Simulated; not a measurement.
# Trajectory cell Al48O72 of corundum Al2O3, uniform strain +0.6 %, part 3 of 3

unnamed code, PAW. Earlier steps stand in the parts before.

**4. Single point with HSE06**

The input, in.yaml:

```yaml
crystal:
  lattice:
    - [9.605149, 0.000000, 0.000000]
    - [-4.802575, 8.318303, 0.000000]
    - [0.000000, 0.000000, 13.091658]
  atoms:
    - { symbol: Al, position: [0.329379, 0.176670, 0.200124] }
    - { symbol: Al, position: [0.319218, 0.677969, 0.174604] }
    - { symbol: Al, position: [0.813972, 0.165591, 0.186603] }
    - { symbol: Al, position: [0.829381, 0.653914, 0.184187] }
    - { symbol: Al, position: [0.170579, 0.348276, 0.022493] }
    - { symbol: Al, position: [0.154877, 0.837684, 0.013604] }
    - { symbol: Al, position: [0.670186, 0.333949, 0.027298] }
    - { symbol: Al, position: [0.676589, 0.866949, 0.017438] }
    - { symbol: Al, position: [0.135543, 0.330994, 0.315305] }
    - { symbol: Al, position: [0.168977, 0.851051, 0.327069] }
    - { symbol: Al, position: [0.643951, 0.339528, 0.316902] }
    - { symbol: Al, position: [0.651513, 0.838718, 0.299397] }
    - { symbol: Al, position: [0.142079, 0.336481, 0.528745] }
    - { symbol: Al, position: [0.163692, 0.823975, 0.514819] }
    - { symbol: Al, position: [0.640248, 0.312324, 0.523560] }
    - { symbol: Al, position: [0.636914, 0.822545, 0.510274] }
    - { symbol: Al, position: [0.997205, 0.011287, 0.343365] }
    - { symbol: Al, position: [0.985882, 0.499403, 0.352765] }
    - { symbol: Al, position: [0.489253, 0.010468, 0.369565] }
    - { symbol: Al, position: [0.486218, 0.509427, 0.361349] }
    - { symbol: Al, position: [0.005386, 0.003291, 0.146352] }
    - { symbol: Al, position: [0.992805, 0.501714, 0.140348] }
    - { symbol: Al, position: [0.491332, 0.006934, 0.150854] }
    - { symbol: Al, position: [0.501674, 0.519410, 0.145594] }
    - { symbol: Al, position: [0.984597, 0.001381, 0.641953] }
    - { symbol: Al, position: [0.981917, 0.495495, 0.638746] }
    - { symbol: Al, position: [0.490386, 0.990948, 0.661776] }
    - { symbol: Al, position: [0.496128, 0.507753, 0.638833] }
    - { symbol: Al, position: [0.008833, 0.017016, 0.834380] }
    - { symbol: Al, position: [0.999344, 0.514731, 0.842702] }
    - { symbol: Al, position: [0.488197, 0.018665, 0.849330] }
    - { symbol: Al, position: [0.500719, 0.510553, 0.843175] }
    - { symbol: Al, position: [0.313361, 0.165346, 0.677418] }
    - { symbol: Al, position: [0.311386, 0.651128, 0.691631] }
    - { symbol: Al, position: [0.817129, 0.152248, 0.687285] }
    - { symbol: Al, position: [0.824025, 0.655798, 0.672549] }
    - { symbol: Al, position: [0.317952, 0.177378, 0.477623] }
    - { symbol: Al, position: [0.322476, 0.677768, 0.488553] }
    - { symbol: Al, position: [0.826203, 0.157425, 0.481555] }
    - { symbol: Al, position: [0.845905, 0.675406, 0.475446] }
    - { symbol: Al, position: [0.328039, 0.186831, 0.999310] }
    - { symbol: Al, position: [0.334536, 0.692342, 0.967740] }
    - { symbol: Al, position: [0.840785, 0.176870, 0.961385] }
    - { symbol: Al, position: [0.814441, 0.664648, 0.985784] }
    - { symbol: Al, position: [0.174321, 0.349068, 0.821293] }
    - { symbol: Al, position: [0.152404, 0.843158, 0.809271] }
    - { symbol: Al, position: [0.654092, 0.345153, 0.810790] }
    - { symbol: Al, position: [0.661429, 0.832525, 0.813629] }
    - { symbol: O, position: [0.148300, 0.007827, 0.239729] }
    - { symbol: O, position: [0.142654, 0.504124, 0.264008] }
    - { symbol: O, position: [0.647704, 0.989464, 0.235761] }
    - { symbol: O, position: [0.631164, 0.511819, 0.256315] }
    - { symbol: O, position: [0.342955, 0.055035, 0.096264] }
    - { symbol: O, position: [0.333222, 0.535338, 0.079272] }
    - { symbol: O, position: [0.829974, 0.031111, 0.078702] }
    - { symbol: O, position: [0.819937, 0.518145, 0.091672] }
    - { symbol: O, position: [0.994104, 0.152766, 0.252232] }
    - { symbol: O, position: [0.013817, 0.668134, 0.249736] }
    - { symbol: O, position: [0.501939, 0.172754, 0.249947] }
    - { symbol: O, position: [0.483552, 0.673156, 0.250068] }
    - { symbol: O, position: [0.335944, 0.359590, 0.253917] }
    - { symbol: O, position: [0.319961, 0.859186, 0.253157] }
    - { symbol: O, position: [0.845464, 0.370963, 0.249550] }
    - { symbol: O, position: [0.856707, 0.867468, 0.250413] }
    - { symbol: O, position: [0.166347, 0.177356, 0.071879] }
    - { symbol: O, position: [0.173121, 0.661704, 0.064699] }
    - { symbol: O, position: [0.689412, 0.162916, 0.075018] }
    - { symbol: O, position: [0.676686, 0.683166, 0.083067] }
    - { symbol: O, position: [0.157347, 0.002750, 0.578463] }
    - { symbol: O, position: [0.154506, 0.494688, 0.599381] }
    - { symbol: O, position: [0.657827, 0.994922, 0.588427] }
    - { symbol: O, position: [0.676237, 0.517094, 0.575628] }
    - { symbol: O, position: [0.162766, 0.183811, 0.409409] }
    - { symbol: O, position: [0.154229, 0.677433, 0.412438] }
    - { symbol: O, position: [0.666518, 0.184189, 0.405984] }
    - { symbol: O, position: [0.649105, 0.696005, 0.406855] }
    - { symbol: O, position: [0.989772, 0.336386, 0.415371] }
    - { symbol: O, position: [0.028892, 0.859437, 0.413859] }
    - { symbol: O, position: [0.493521, 0.329171, 0.424194] }
    - { symbol: O, position: [0.492227, 0.851360, 0.426816] }
    - { symbol: O, position: [0.016904, 0.200990, 0.911629] }
    - { symbol: O, position: [0.037652, 0.700689, 0.912931] }
    - { symbol: O, position: [0.493169, 0.190524, 0.909142] }
    - { symbol: O, position: [0.495786, 0.679808, 0.915364] }
    - { symbol: O, position: [0.004555, 0.364734, 0.747384] }
    - { symbol: O, position: [0.993398, 0.843572, 0.737418] }
    - { symbol: O, position: [0.489886, 0.348007, 0.735150] }
    - { symbol: O, position: [0.488947, 0.833512, 0.747250] }
    - { symbol: O, position: [0.489973, 0.335763, 0.098973] }
    - { symbol: O, position: [0.480534, 0.825536, 0.068183] }
    - { symbol: O, position: [0.987434, 0.339549, 0.087554] }
    - { symbol: O, position: [0.968868, 0.814673, 0.083486] }
    - { symbol: O, position: [0.476156, 0.159521, 0.587146] }
    - { symbol: O, position: [0.460742, 0.669155, 0.596594] }
    - { symbol: O, position: [0.966767, 0.161041, 0.587766] }
    - { symbol: O, position: [0.987743, 0.657454, 0.576781] }
    - { symbol: O, position: [0.292405, 0.311626, 0.568854] }
    - { symbol: O, position: [0.308800, 0.809860, 0.589321] }
    - { symbol: O, position: [0.810833, 0.318076, 0.585179] }
    - { symbol: O, position: [0.836018, 0.818687, 0.569305] }
    - { symbol: O, position: [0.308768, 0.493833, 0.429523] }
    - { symbol: O, position: [0.324478, 0.996589, 0.435206] }
    - { symbol: O, position: [0.798905, 0.484211, 0.403990] }
    - { symbol: O, position: [0.797455, 0.993194, 0.409016] }
    - { symbol: O, position: [0.325684, 0.356843, 0.916708] }
    - { symbol: O, position: [0.323945, 0.852301, 0.914814] }
    - { symbol: O, position: [0.836979, 0.377323, 0.921705] }
    - { symbol: O, position: [0.816856, 0.841843, 0.915287] }
    - { symbol: O, position: [0.339917, 0.997614, 0.747900] }
    - { symbol: O, position: [0.340435, 0.483921, 0.744940] }
    - { symbol: O, position: [0.837362, 0.994155, 0.749384] }
    - { symbol: O, position: [0.820347, 0.489696, 0.750126] }
    - { symbol: O, position: [0.138404, 0.155973, 0.738748] }
    - { symbol: O, position: [0.149835, 0.667491, 0.752901] }
    - { symbol: O, position: [0.649309, 0.158538, 0.752957] }
    - { symbol: O, position: [0.657276, 0.675180, 0.737535] }
    - { symbol: O, position: [0.169601, 0.503635, 0.908502] }
    - { symbol: O, position: [0.151233, 0.001276, 0.909454] }
    - { symbol: O, position: [0.638187, 0.481321, 0.931319] }
    - { symbol: O, position: [0.691040, 0.005066, 0.905706] }
  symmetry: { detect: false }
kpoints:
  mp_grid: { grid: [1, 1, 1], shift: [0.25, 0.25, 0.25] }
hamiltonian:
  xc: hse06
scf:
  occupations: { method: fermi_dirac, width: 0.01 }
output:
  forces: true
  eigenvalues: true
  populations: true
  eigenstates: { kpoints: [[0.25, 0.25, 0.25]], e_range: [-6.0, 6.0], localisation: true }
```

Started as:

```sh
> dft run in.yaml --threads 4 --pin off --max-ram 42750MiB --runs-dir r --events-out ev --progress --plain --backend cuda --devices 0, --max-vram 37GiB
```

The log of the run:

```text
Pseudopotentials: kind: paw
Functional definition: HSE06
  parameter a = 0.25
  parameter omega = 0.11/bohr
  exchange = pbe_x - a*pbe_x_sr(omega) + a*exact_x_sr(omega)
  correlation = pbe_c
Crystal: 120 atoms, lattice volume = 1046.004 Å³
Basis set: ecut = 420 eV, 20389 PW (Γ), exchange–correlation on 144×144×180 points (8 copies of the dense FFT grid, shifted against one another)
Bands: 408, of which v1, the nominal top of the filled ones, is band 288 counted from 1 (287 counted from 0)
Symmetry: 1 space group operations
k-points: 1
Non-local potential: Al, projectors of the file, l = 0: 2, l = 1: 2, l = 2: 1
Non-local potential: O, projectors of the file, l = 0: 2, l = 1: 2, l = 2: 1
PAW form: soft (Blöchl's): semilocal exchange-correlation on the pseudo side does not see the compensation charge
PAW frozen core: Al, regenerated for the run's functional, and the local potential with it (the file was generated under x = pbe(κ = 0.804, μ = 0.2195149727645171), c = pbe(β = 0.06672455060314922))
PAW frozen core: O, regenerated for the run's functional, and the local potential with it (the file was generated under x = pbe(κ = 0.804, μ = 0.2195149727645171), c = pbe(β = 0.06672455060314922))
PAW one-centre angular grid: Al, 110 points (default); XC on 64 Gauss nodes
PAW one-centre angular grid: O, 110 points (default); XC on 96 Gauss nodes
Initial density: superposition of atomic densities (neutral atoms: chi_scale 0, normalization atom), corrected by the library's trained network
Initial wavefunctions: pseudopotential atomic-orbital guess
Functional: x = pbe(κ = 0.804, μ = 0.2195149727645171), c = pbe(β = 0.06672455060314922), warm-up for x = pbe(κ = 0.804, μ = 0.2195149727645171) + 0.25 (exact − pbe) at short range (hse, ω = 0.20786987370883472 Å⁻¹), c = pbe(β = 0.06672455060314922); HSE06 as pw.x's `hse` composes it (authors' and Libxc's form: `xc: wpbeh`)
SCF iter   1: F=—  HF=-66815.166570 eV  |F-HF|=—  |Δ(HF+E_count)|=         —  Δρ=2.06e-3  dr2=3.82e-2  ethr=1.77e-3  ⟨swp⟩=13.0  Hψ=2449  notcnv=0
preconditioner: auto → none  [insulator: Δε(μ)=5.840 eV  Ē_g=16.946 eV  σ=0.010 eV  W_gap=1.00  n_scr=286 (ndim 8)  ℏωp=27.6 eV  f_vac=0.000  D(μ)=0.00/eV (n_scr^D=0)]
SCF iter   2: F=—  HF=-66815.198464 eV  |F-HF|=—  |Δ(HF+E_count)|=   3.19e-2  Δρ=1.03e-3  dr2=6.84e-3  ethr=6.63e-6  ⟨swp⟩=13.0  Hψ=1610  notcnv=0  defer=11
SCF iter   3: F=-66815.204315 eV  HF=-66815.204179 eV  |F-HF|=1.36e-4  |Δ(HF+E_count)|=   5.72e-3  Δρ=3.20e-4  dr2=7.14e-4  ethr=1.19e-6  ⟨swp⟩=13.0  Hψ=1239  notcnv=0  defer=12
SCF 1 stopped early in 3 iterations: F = -66815.204315 eV  dr2 = 7.14e-4
Initial density: handed on by an earlier stage of this run
Initial wavefunctions: those handed on with the density
Functional: x = pbe(κ = 0.804, μ = 0.2195149727645171) + 0.25 (exact − pbe) at short range (hse, ω = 0.20786987370883472 Å⁻¹), c = pbe(β = 0.06672455060314922); HSE06 as pw.x's `hse` composes it (authors' and Libxc's form: `xc: wpbeh`)
Exchange kernel: α = 0.2500, screened, ω = 0.2079 Å⁻¹, Wigner–Seitz truncation, v(0) = 899.7958 eV·Å³, q-mesh 1×1×1, nearest image of the exchange supercell L = 9.61 Å, pair-density grid 45×45×64, without the augmentation charges, whose exchange is taken in its separable form (sized by the pseudopotential files, 60×60×90 at the most)
Frozen-core exchange: fock
SCF iter   1: F=—  HF=-66830.642188 eV  |F-HF|=—  |Δ(HF+E_count)|=         —  Δρ=7.58e-3  dr2=3.86e-1  ethr=1.24e-6  ⟨swp⟩=14.0  Hψ=2297  notcnv=0
preconditioner: auto → none  [insulator: Δε(μ)=7.688 eV  Ē_g=19.479 eV  σ=0.010 eV  W_gap=1.00  n_scr=286 (ndim 8)  ℏωp=27.6 eV  f_vac=0.000  D(μ)=0.00/eV (n_scr^D=0)]
SCF iter   2: F=—  HF=-66830.500474 eV  |F-HF|=—  |Δ(HF+E_count)|=   1.42e-1  Δρ=4.12e-3  dr2=7.51e-2  ethr=1.24e-6  ⟨swp⟩=6.0  Hψ=1696  notcnv=0
SCF iter   3: F=—  HF=-66830.675038 eV  |F-HF|=—  |Δ(HF+E_count)|=   1.75e-1  Δρ=1.68e-3  dr2=3.22e-2  ethr=1.24e-6  ⟨swp⟩=7.0  Hψ=1651  notcnv=0
SCF iter   4: F=—  HF=-66830.664977 eV  |F-HF|=—  |Δ(HF+E_count)|=   1.01e-2  Δρ=3.26e-4  dr2=1.15e-3  ethr=1.24e-6  ⟨swp⟩=5.0  Hψ=1426  notcnv=0
SCF iter   5: F=—  HF=-66830.666423 eV  |F-HF|=—  |Δ(HF+E_count)|=   1.45e-3  Δρ=1.53e-4  dr2=2.33e-4  ethr=1.66e-7  ⟨swp⟩=8.0  Hψ=1145  notcnv=0
iter 6 solved again at ethr=1.96e-9 eV; its pass at ethr=3.65e-8 eV (dr2=1.13e-5 eV) is discarded
SCF iter   6: F=-66830.666384 eV  HF=-66830.666387 eV  |F-HF|=2.35e-6  |Δ(HF+E_count)|=   3.65e-5  Δρ=3.84e-5  dr2=3.24e-5  ethr=1.96e-9  ⟨swp⟩=5.0  Hψ=1700  notcnv=0
eigensolver tolerance schedule: the retry pair's looser diagonalisation over-reported the residual by 0.21 of it (diagonalisation noise at 0.22 of the residual, at the tolerance the schedule requests for it); recorded, not acted on — ethr = c·dr2/N_el stays at c = 1.0e-1
SCF 2 stopped early in 6 iterations: F = -66830.666384 eV  dr2 = 3.24e-5
  Residual-converged pass: ⟨swp⟩=4.0  Hψ=975  notcnv=0  max |occ|·‖R‖ = 5.9e-6 eV (tolerance 6.7e-6 eV)  dr2=3.22e-5  dr2_onsite=1.23e-6  max |Δocc| = 0.0e0
hybrid outer 1: dexx = +2.017e-1 eV, tail = 2.38e-4 eV
SCF iter   1: F=—  HF=-66830.665249 eV  |F-HF|=—  |Δ(HF+E_count)|=         —  Δρ=7.16e-5  dr2=4.16e-5  ethr=2.06e-7  ⟨swp⟩=18.0  Hψ=1281  notcnv=0
preconditioner: auto → none  [insulator: Δε(μ)=7.657 eV  Ē_g=19.458 eV  σ=0.010 eV  W_gap=1.00  n_scr=286 (ndim 8)  ℏωp=27.6 eV  f_vac=0.000  D(μ)=0.00/eV (n_scr^D=0)]
SCF iter   2: F=—  HF=-66830.665237 eV  |F-HF|=—  |Δ(HF+E_count)|=   1.19e-5  Δρ=1.41e-5  dr2=9.28e-7  ethr=6.68e-9  ⟨swp⟩=3.0  Hψ=913  notcnv=0
SCF iter   3: F=—  HF=-66830.665239 eV  |F-HF|=—  |Δ(HF+E_count)|=   1.94e-6  Δρ=7.12e-6  dr2=2.27e-7  ethr=1.23e-10  ⟨swp⟩=17.0  Hψ=1472  notcnv=0  defer=4
SCF iter   4: F=-66830.665239 eV  HF=-66830.665239 eV  |F-HF|=2.27e-9  |Δ(HF+E_count)|=   2.10e-8  Δρ=1.96e-6  dr2=9.90e-9  ethr=3.50e-11  ⟨swp⟩=7.0  Hψ=987  notcnv=0  defer=2
SCF 3 converged in 4 iterations: F = -66830.665239 eV  dr2 = 9.90e-9
  Residual-converged pass: ⟨swp⟩=2.0  Hψ=696  notcnv=0  max |occ|·‖R‖ = 2.5e-6 eV (tolerance 5.0e-6 eV)  dr2=1.03e-8  dr2_onsite=1.34e-9  max |Δocc| = 0.0e0
[... from here the SCF cycle lines were not kept, up to the last twenty ...]
hybrid outer 2: dexx = +1.782e-6 eV, tail = 5.23e-8 eV, Δε = 1.78e-3 eV (about 3.00e-5 eV left of the loop's levels), ΔF = 5.46e-3 eV/Å (tail 3.74e-4)
NSCF: frozen V_eff on 1 k-points
hybrid SCF converged: 2 outer / 10 inner (+3 warm-up), last move |dexx| = 1.78e-6 eV, tail = 5.23e-8 eV
Stability not checked: this state was not tested for a lower state beside it, because the functional holds exact exchange (a hybrid, or Hartree-Fock), whose exchange loop this test does not read (fock_operator; see scf.lower_state_search)
Free energy (F): -66830.665240 eV
Harris-Foulkes:  -66830.665240 eV  (|F-HF|=2.27e-9)
Internal energy: -66830.665240 eV  (E = F + TS)
E sigma→0 (E₀):  -66830.665240 eV
Fermi energy:    10.508715 eV
--- Per-component energies (eV) ---
  E_band       = -357.202715
  E_kinetic    = 14255.500742
  E_local      = -24392.886820  (includes V_loc(G=0)·N_el)
  E_nonlocal   = 3800.601477
  E_hartree    = 9107.119335
  E_xc         = -5927.416400
  E_vxc        = -6678.681182  (∫ρ·V_xc dr)
  E_exx        = -1631.240421  (= α·E_x^exact, valence–valence)
  E_paw        = -33675.844984  (= ΣΔE_a)
  E_vpaw       = -2293.681845  (= ΣTr[D̂ρ^β])
  E_aug_tail   = 0.180067  (compensation charges beyond the density's cutoff)
  E_ewald      = -28362.605988
  E_core_change = -4.072218  (= ΣΔE_core)
  E_smearing   = -0.000000  (= −TS)
  E_closure    = -0.000030  (closes the sum)
  Σ components = -66830.665240   (vs F -66830.665240, Δ=0.00e0)
--- Forces (eV/Å), atoms counted from 1 ---
  atom   1  Al     0.04595266     2.25388206    -0.66234276
  atom   2  Al     0.56655379    -1.17429628     1.10882318
[... 1 atom left out ...]
  atom   4  Al    -1.11491907     3.04400428     2.52439894
[... 48 atoms left out ...]
  atom  53  O      0.22520623    -3.44450942    -2.46239906
[... 8 atoms left out ...]
  atom  62  O      4.19585098     0.84780711    -1.88328095
[... 4 atoms left out ...]
  atom  67  O     -3.61328179     1.31374574     0.46172474
[... 16 atoms left out ...]
  atom  84  O      2.71831532     1.17943448    -2.35730040
[... 9 atoms left out ...]
  atom  94  O      2.04650630    -0.29913844    -3.36433998
[... 2 atoms left out ...]
  atom  97  O      5.48707494     0.13270223     3.53160956
[... 14 atoms left out ...]
  atom 112  O      1.39993828     3.16823528    -1.85756519
[... 8 atoms left out ...]
  max |Σ_I F_I| component: 1.05e-4 eV/Å
--- Band table (eV) ---
  k-point 0: bands = [... 276 lower levels ..., "6.1354", "6.1563", "6.2192", "6.2438", "6.2781", "6.3499", "6.3672", "6.4134", "6.4758", "6.5284", "6.5605", "6.6807", "14.3368", "14.7837", "15.0933", "15.2610", "15.4993", "15.7834", "15.8665", "16.0779", "16.1336", "16.3465", "16.4039", "16.4440", ... 108 higher levels ...]
--- Löwdin populations: 120 sites ---
  site symbol       q [e]
     0     Al      1.6428
     1     Al      1.6802
[... 118 atoms left out ...]
  spilling = 0.008462 (of n_electrons = 576.000000)
```

Run time: 71 s. Hardware: 1 × NVIDIA H100 80GB HBM3 with 4 threads of AMD EPYC 7R13, shared host; peak host memory 3.5 GiB.

Top filled level 6.681 eV, lowest empty level 14.337 eV: 7.66 eV apart at the single k point (¼, ¼, ¼).

The states next to the gap (eigenstates.tsv), from the top filled level:

| level (eV) | spin | filling | atoms sharing it | main element | its share | largest atom |
| --- | --- | --- | --- | --- | --- | --- |
| -0.33 | both | 2.00 | 31.2 | O | 0.93 | – |
| -0.31 | both | 2.00 | 33.9 | O | 0.93 | – |
| -0.27 | both | 2.00 | 29.7 | O | 0.94 | – |
| -0.20 | both | 2.00 | 25.9 | O | 0.94 | O85 (0.12) |
| -0.15 | both | 2.00 | 16.0 | O | 0.94 | O117 (0.20) |
| -0.12 | both | 2.00 | 13.9 | O | 0.94 | O84 (0.20) |
| 0.00 | both | 2.00 | 11.2 | O | 0.94 | O50 (0.22) |
| 7.66 | both | 0.00 | 89.8 | O | 0.62 | – |

**5. Summary of results**

This closing draws on all 3 parts.

| level | time | top filled to lowest empty (eV) |
| --- | --- | --- |
| PBE | 23 s (GPU) | 5.82 |
| HSE06 | 71 s (GPU) | 7.66 |

```
                           quantity                                value
                             length                  240 steps of 2.5 fs
mean temperature of the first stage                               1166 K
     temperature at the last sample  1295 K (thermostat's target 1200 K)
                       median shift                    Al 0.20, O 0.21 Å
```

**What this shows.** Over 0.60 ps the largest median shift, of O, is 0.21 Å, against 1.9 Å between neighbours at the start, so its atoms mostly kept their sites. At the same k points, PBE gives a spacing 1.84 eV smaller than the 7.66 eV of HSE06. Exact exchange costs time: HSE06 ran about 3.1 times as long as PBE on the same kind of device. With one k point the spacing samples only the states that fold onto it, so it can exceed the gap over the zone.
